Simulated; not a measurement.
I need a rigid scan of one bond length of CH6GeSSi, SMILES [SiH3][C](=S)[GeH3]. Use the DFT code, driven from Python. Settings (for the species named): Hartree-Fock, def2-SVP basis, multiplicity 1.

```
atom    x (Å)    y (Å)    z (Å)
  Si  -0.5072   1.0501  -1.0738
   C   0.3572  -0.4079  -0.5344
   S   1.0432  -1.1971  -1.5027
  Ge   0.4343  -0.8967   1.3161
   H  -1.5787   0.7018  -2.0843
   H  -1.2039   1.7520   0.0668
   H   0.4102   2.0447  -1.7003
   H  -0.2155  -2.3056   1.4614
   H  -0.4752   0.1233   2.1807
   H   1.8187  -0.9156   1.8735
```

`scan_ch6gessi.py`:
```python
# -*- coding: utf-8 -*-
"""Potential curve of CH6GeSSi along one bond."""

from dataclasses import dataclass

import dft
from ase import Atoms
import matplotlib.pyplot as plt
import numpy as np


@dataclass(frozen=True)
class Options:
    basis_set: str = "def2-SVP"
    xc: str = "HF"


cfg = Options()


def main():
    atoms = Atoms(["Si", "C", "S", "Ge", "H", "H", "H", "H", "H", "H"], positions=[
        [-0.5072, 1.0501, -1.0738],
        [0.3572, -0.4079, -0.5344],
        [1.0432, -1.1971, -1.5027],
        [0.4343, -0.8967, 1.3161],
        [-1.5787, 0.7018, -2.0843],
        [-1.2039, 1.752, 0.0668],
        [0.4102, 2.0447, -1.7003],
        [-0.2155, -2.3056, 1.4614],
        [-0.4752, 0.1233, 2.1807],
        [1.8187, -0.9156, 1.8735],
    ])
    molecule = dft.Crystal.molecule_from_ase(atoms)

    symbols = [site.symbol for site in molecule.cartesian_sites]
    start = np.array([site.position_ang for site in molecule.cartesian_sites])
    axis = (start[7] - start[3]) / np.linalg.norm(start[7] - start[3])
    moving = [7]
    lengths, energies = [1.371, 1.434, 1.496, 1.558, 1.621, 1.683, 1.745, 1.839], []
    for length in lengths:
        xyz = start.copy()
        xyz[moving] += (length - np.linalg.norm(start[7] - start[3])) * axis
        point = dft.Crystal.molecule()
        for symbol, place in zip(symbols, xyz):
            point = point.atom(symbol, place.tolist())
        calculation = (
            point.calculation()
            .basis(gaussian=cfg.basis_set)  # atom-centred Gaussian functions
            .functional(cfg.xc)
        )
        report = calculation.run(threads=1, pin="off").report
        energies.append(report["free_energy_ev"])
        print(f"r = {length:6.3f} A  E = {energies[-1]:.5f} eV  <S^2> = {abs(report['mean_field']['state']['spin_squared']):.3f}")

    # quartic fit about the minimum
    fit = np.polynomial.Polynomial.fit(lengths, np.array(energies) - min(energies), 4).convert()
    roots = [r.real for r in fit.deriv().roots() if abs(r.imag) < 1e-9 and fit.deriv(2)(r.real) > 0]
    r_e = min(roots, key=lambda r: abs(r - lengths[int(np.argmin(energies))]))
    print(f"minimum of the fit at {r_e:.4f} A, force constant {fit.deriv(2)(r_e):.2f} eV/A^2")
    plt.figure(figsize=(4.5, 3))
    plt.plot(lengths, np.array(energies) - min(energies), "o-")
    plt.xlabel("bond length (A)")
    plt.ylabel("E - E(min) (eV)")
    plt.tight_layout()
    plt.savefig("scan.png", dpi=100)


if __name__ == "__main__":
    main()
```

```console
$ python scan_ch6gessi.py
r =  1.371 A  E = -76261.60047 eV  <S^2> = 0.000
r =  1.434 A  E = -76261.80538 eV  <S^2> = 0.000
r =  1.496 A  E = -76261.89785 eV  <S^2> = 0.000
r =  1.558 A  E = -76261.90675 eV  <S^2> = 0.000
r =  1.621 A  E = -76261.85004 eV  <S^2> = 0.000
r =  1.683 A  E = -76261.74493 eV  <S^2> = 0.000
r =  1.745 A  E = -76261.60292 eV  <S^2> = 0.000
r =  1.839 A  E = -76261.33776 eV  <S^2> = 0.000
minimum of the fit at 1.5339 A, force constant 18.60 eV/A^2
```

Total energies depend on the basis set; only differences at equal settings carry meaning. The rest of the molecule is held rigid at a force-field or estimated start geometry, and the basis set is modest; single-reference methods fail as a bond breaks. Hartree-Fock leaves correlation out, so bond, atomisation and ionisation energies come out well too low. The orbitals are restricted, so S² is zero by construction. Timing: 17 s on 1 thread of Intel(R) Xeon(R) Processor @ 2.30GHz, on a shared host, peak memory 0.38 GiB.
